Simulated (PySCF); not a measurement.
# RhBr (triplet): the SCF solver's settings

The same problem is solved with other solver options, one edit a run.

Program: PySCF 2.14.0. Level of theory: each script names its method and basis. These are calculated values, not measurements.

2 further runs of the same task are left out: 2 that didn't finish.

### Step 1. The starting structure

RhBr (triplet): 2 atoms, charge 0, spin multiplicity 3.

Bond lengths: Rh1–Br2 2.175 Å.

### Step 2. The base run

Contents of input.py:

```python
from pyscf import gto, scf

mol = gto.M(
    atom='Rh 0 0 0; Br 0 0 2.175',
    basis='ano-rcc-vdzp',
    charge=0,
    spin=2,
    verbose=4,
)
mf = scf.UHF(mol)
mf = mf.sfx2c1e()
mf.level_shift = 0.3
mf = mf.newton()
mf.kernel()
mf.stability(internal=True, external=True)
mf.dip_moment()
print('orbital energies (hartree):', [e[max(0, n-3):n+3].round(4) for e, n in zip(mf.mo_energy, mol.nelec)])
```

Started as:

```sh
$ python input.py
```

The log of this run is left out.

In short: E(SCF) = -7385.607948 Eh, 4 macro-iterations, ⟨S²⟩ = 2.009, μ = 5.68 D, internal unstable; real -> complex stable; UHF/UKS -> GHF/GKS stable.

The bond length is a typed value, not an optimised one. No search for the lowest state was made; open d or f shells can end in a higher solution. A lower solution of the same kind exists, so this energy is an upper bound. The triplet is typed in the script; nothing here shows that it is the ground state.

### Step 3. Initial guess 1e

Variant 1 changes initial guess: minao → 1e.

input.py: that of step 2 with these lines changed.

```diff
@@ -11,2 +11,3 @@
 mf = mf.sfx2c1e()
+mf.init_guess = '1e'
 mf.level_shift = 0.3
```

Started as:

```sh
$ python input.py
```

The log of the run:

```text
PySCF version 2.14.0

[INPUT] verbose = 4
[INPUT] num. atoms = 2
[INPUT] num. electrons = 80
[INPUT] charge = 0
[INPUT] spin (= nelec alpha-beta = 2S) = 2
[INPUT] symmetry False subgroup None
[INPUT] Mole.unit = angstrom
[INPUT] Symbol           X                Y                Z      unit          X                Y                Z       unit  Magmom
[INPUT]  1 Rh     0.000000000000   0.000000000000   0.000000000000 AA    0.000000000000   0.000000000000   0.000000000000 Bohr   0.0
[INPUT]  2 Br     0.000000000000   0.000000000000   2.175000000000 AA    0.000000000000   0.000000000000   4.110154320929 Bohr   0.0

nuclear repulsion = 383.197290666207
number of shells = 7
number of NR pGTOs = 308
number of NR cGTOs = 70
basis = ano-rcc-vdzp
ecp = {}

******** <class 'pyscf.soscf.newton_ah.SecondOrdersfX2C1eUHF'> ********
method = SecondOrdersfX2C1eUHF
initial guess = 1e
damping factor = 0
level_shift factor = 0.3
DIIS = <class 'pyscf.scf.diis.CDIIS'>
diis_start_cycle = 1
diis_space = 8
diis_damp = 0
SCF conv_tol = 1e-09
SCF conv_tol_grad = None
SCF max_cycles = 50
direct_scf = True
direct_scf_tol = 1e-13
number electrons alpha = 41  beta = 39

******** <class 'pyscf.x2c.sfx2c1e.SpinFreeX2CHelper'> ********
approx = 1e
xuncontract = 1
******** <class 'pyscf.x2c.sfx2c1e.sfX2C1eUHF'> Newton solver flags ********
SCF tol = 1e-09
conv_tol_grad = None
max. SCF cycles = 50
direct_scf = True
direct_scf_tol = 1e-13
max_cycle_inner = 12
max_stepsize = 0.05
ah_start_tol = 1e+09
ah_level_shift = 0
ah_conv_tol = 1e-12
ah_lindep = 1e-14
ah_start_cycle = 1
ah_max_cycle = 40
ah_grad_trust_region = 2.5
kf_interval = 4
kf_trust_region = 5
canonicalization = True
Set conv_tol_grad to 3.16228e-05
Initial guess from hcore.
[... the frontier-level lines of each cycle are left out ...]

Initial guess E= -7278.23444958543  |g|= 7.42622
macro= 0  E= -7284.68907633434  delta_E= -6.45463  |g|= 8.81634  3 KF 15 JK
macro= 1  E= -7298.42755424666  delta_E= -13.7385  |g|= 11.6142  3 KF 15 JK
macro= 2  E= -7324.57142265875  delta_E= -26.1439  |g|= 12.1176  3 KF 15 JK
macro= 3  E= -7356.49740050867  delta_E= -31.926  |g|= 9.99971  3 KF 15 JK
macro= 4  E= -7374.41325107104  delta_E= -17.9159  |g|= 4.99288  3 KF 15 JK
macro= 5  E= -7381.60427378002  delta_E= -7.19102  |g|= 1.77956  3 KF 15 JK
macro= 6  E= -7384.04452533693  delta_E= -2.44025  |g|= 0.863844  3 KF 15 JK
macro= 7  E= -7385.22595563323  delta_E= -1.18143  |g|= 0.352258  3 KF 17 JK
macro= 8  E= -7385.56465536206  delta_E= -0.3387  |g|= 0.191014  3 KF 18 JK
macro= 9  E= -7385.61130485113  delta_E= -0.0466495  |g|= 6.41727e-05  6 KF 32 JK
macro= 10  E= -7385.61130485303  delta_E= -1.90448e-09  |g|= 2.76717e-05  1 KF 5 JK
macro= 11  E= -7385.61130485303  delta_E= 0  |g|= 1.0814e-05  1 KF 2 JK
Canonicalize SCF orbitals
macro X = 12  E=-7385.61130485303  |g|= 1.0814e-05  total 36 KF 192 JK
converged SCF energy = -7385.61130485303  <S^2> = 2.0134975  2S+1 = 3.0089849
uhf_internal: lowest eigs of H = [1.07249911e-05 7.66415318e-03 7.67065679e-03]
<class 'pyscf.soscf.newton_ah.SecondOrdersfX2C1eUHF'> wavefunction is stable in the internal stability analysis
uhf_real2complex: lowest eigs of H = [0.01044772 0.01356112 0.01358797]
<class 'pyscf.soscf.newton_ah.SecondOrdersfX2C1eUHF'> wavefunction is stable in the real -> complex stability analysis
uhf_external: lowest eigs of H = [2.48363257e-06 2.57954874e-02 2.58805643e-02]
<class 'pyscf.soscf.newton_ah.SecondOrdersfX2C1eUHF'> wavefunction is stable in the UHF/UKS -> GHF/GKS stability analysis
Dipole moment(X, Y, Z, Debye): -0.00000, -0.00000, -5.70395
orbital energies (hartree): [array([-0.367 , -0.3503, -0.3503,  0.0015,  0.1439,  0.1439]), array([-0.4337, -0.3427, -0.3427,  0.0015,  0.1079,  0.1362])]
```

It took 36 s on 1 thread, shared host.

Outcome: E(SCF) = -7385.611305 Eh (-0.0913 eV from the base), 12 macro-iterations, ⟨S²⟩ = 2.013, μ = 5.70 D, internal stable; real -> complex stable; UHF/UKS -> GHF/GKS stable.

### Step 4. Level shift 1 hartree

Variant 2 changes level shift: 0.3 hartree → 1 hartree.

input.py: that of step 2 with these lines changed.

```diff
@@ -11,3 +11,3 @@
 mf = mf.sfx2c1e()
-mf.level_shift = 0.3
+mf.level_shift = 1.0
 mf = mf.newton()
```

Started as:

```sh
$ python input.py
```

The log of the run:

```text
[... 22 set-up lines left out, the same as in an earlier log ...]
initial guess = minao
[... 1 set-up line left out, the same as in an earlier log ...]
level_shift factor = 1.0
[... 33 set-up lines left out, the same as in an earlier log ...]
[... the frontier-level lines of each cycle are left out ...]
[... 1 set-up line left out, the same as in an earlier log ...]
[... 1 set-up line left out, the same as in an earlier log ...]
[... 1 set-up line left out, the same as in an earlier log ...]
Initial guess E= -7385.3248330828  |g|= 0.8691
macro= 0  E= -7385.58954477303  delta_E= -0.264712  |g|= 0.0553808  4 KF 21 JK
macro= 1  E= -7385.60491849542  delta_E= -0.0153737  |g|= 0.0510429  3 KF 20 JK
macro= 2  E= -7385.60794818794  delta_E= -0.00302969  |g|= 9.49463e-05  4 KF 17 JK
macro= 3  E= -7385.60794818794  delta_E= -3.63798e-12  |g|= 1.03395e-05  1 KF 2 JK
Canonicalize SCF orbitals
macro X = 4  E=-7385.60794818794  |g|= 1.03395e-05  total 13 KF 65 JK
converged SCF energy = -7385.60794818794  <S^2> = 2.0087821  2S+1 = 3.005849
uhf_internal: lowest eigs of H = [-5.61204758e-03  2.56504153e-05  3.89248003e-03]
<class 'pyscf.soscf.newton_ah.SecondOrdersfX2C1eUHF'> wavefunction has an internal instability
uhf_real2complex: lowest eigs of H = [0.00689404 0.0101207  0.01176901]
<class 'pyscf.soscf.newton_ah.SecondOrdersfX2C1eUHF'> wavefunction is stable in the real -> complex stability analysis
uhf_external: lowest eigs of H = [3.46097738e-06 1.93222641e-02 2.86347966e-02]
<class 'pyscf.soscf.newton_ah.SecondOrdersfX2C1eUHF'> wavefunction is stable in the UHF/UKS -> GHF/GKS stability analysis
Dipole moment(X, Y, Z, Debye): -0.00000,  0.00000, -5.67877
orbital energies (hartree): [array([-0.3675, -0.3628, -0.3579, -0.0023,  0.1466,  0.1556]), array([-0.3911, -0.359 , -0.3483,  0.0074,  0.1146,  0.1228])]
```

Run time: 31 s. Hardware: 1 thread, shared host.

Outcome: E(SCF) = -7385.607948 Eh (no change), 4 macro-iterations, ⟨S²⟩ = 2.009, μ = 5.68 D, internal unstable; real -> complex stable; UHF/UKS -> GHF/GKS stable.

### Step 5. Level shift -0.2 hartree

Variant 3 changes level shift: 0.3 hartree → -0.2 hartree.

input.py: that of step 2 with these lines changed.

```diff
@@ -11,3 +11,3 @@
 mf = mf.sfx2c1e()
-mf.level_shift = 0.3
+mf.level_shift = -0.2
 mf = mf.newton()
```

Started as:

```sh
$ python input.py
```

The log of the run:

```text
[... 24 set-up lines left out, the same as in an earlier log ...]
level_shift factor = -0.2
[... 40 set-up lines left out, the same as in an earlier log ...]
macro= 0  E= -7385.58954477303  delta_E= -0.264712  |g|= 0.0553808  4 KF 21 JK
macro= 1  E= -7385.60491849542  delta_E= -0.0153737  |g|= 0.0510429  3 KF 20 JK
macro= 2  E= -7385.60794818794  delta_E= -0.00302969  |g|= 9.49463e-05  4 KF 17 JK
macro= 3  E= -7385.60794818794  delta_E= -3.63798e-12  |g|= 1.03395e-05  1 KF 2 JK
Canonicalize SCF orbitals
macro X = 4  E=-7385.60794818794  |g|= 1.03395e-05  total 13 KF 65 JK
converged SCF energy = -7385.60794818794  <S^2> = 2.0087821  2S+1 = 3.005849
uhf_internal: lowest eigs of H = [-5.61204758e-03  2.56504153e-05  3.89248003e-03]
<class 'pyscf.soscf.newton_ah.SecondOrdersfX2C1eUHF'> wavefunction has an internal instability
uhf_real2complex: lowest eigs of H = [0.00689404 0.0101207  0.01176901]
<class 'pyscf.soscf.newton_ah.SecondOrdersfX2C1eUHF'> wavefunction is stable in the real -> complex stability analysis
uhf_external: lowest eigs of H = [3.46097738e-06 1.93222641e-02 2.86347966e-02]
<class 'pyscf.soscf.newton_ah.SecondOrdersfX2C1eUHF'> wavefunction is stable in the UHF/UKS -> GHF/GKS stability analysis
Dipole moment(X, Y, Z, Debye): -0.00000,  0.00000, -5.67877
orbital energies (hartree): [array([-0.3675, -0.3628, -0.3579, -0.0023,  0.1466,  0.1556]), array([-0.3911, -0.359 , -0.3483,  0.0074,  0.1146,  0.1228])]
```

Wall time 31 s (1 thread, shared host).

Result: E(SCF) = -7385.607948 Eh (no change), 4 macro-iterations, ⟨S²⟩ = 2.009, μ = 5.68 D, internal unstable; real -> complex stable; UHF/UKS -> GHF/GKS stable.

### Step 6. Comparison

```tsv
run	E(SCF) (hartree)	from base (eV)	cycles	gap, α spin (eV)	SCF dipole (D)	after the SCF
base	-7385.607948	0	4 macro	9.68	5.68	unstable: internal
initial guess 1e	-7385.611305	-0.0913	12 macro	9.57	5.70	stable
level shift 1 hartree	-7385.607948	0.0000	4 macro	9.68	5.68	unstable: internal
level shift -0.2 hartree	-7385.607948	0.0000	4 macro	9.68	5.68	unstable: internal
```

Wall time on 1 thread, shared host, start-up included: base 31 s; initial guess 1e 36 s; level shift 1 hartree 31 s; level shift -0.2 hartree 31 s.

Distance from each run's final energy (log10 hartree) by cycle:

```tsv
run	cycle 1	cycle 2	cycle 3	cycle 5	cycle 8	cycle 12
base	-1.7	-2.5	< -11	done	done	done
initial guess 1e	2.0	1.9	1.8	1.0	-0.4	< -11
level shift 1 hartree	-1.7	-2.5	< -11	done	done	done
level shift -0.2 hartree	-1.7	-2.5	< -11	done	done	done
```

**Reading.** The SCF energy stays the same, to the digits that matter, with level shift 1 hartree or level shift -0.2 hartree. With initial guess 1e the SCF ends in another solution, 0.09 eV lower: the path to self-consistency decides the state here. The cycles with level shift 1 hartree or level shift -0.2 hartree repeat those of the base digit for digit, so the setting never acted.
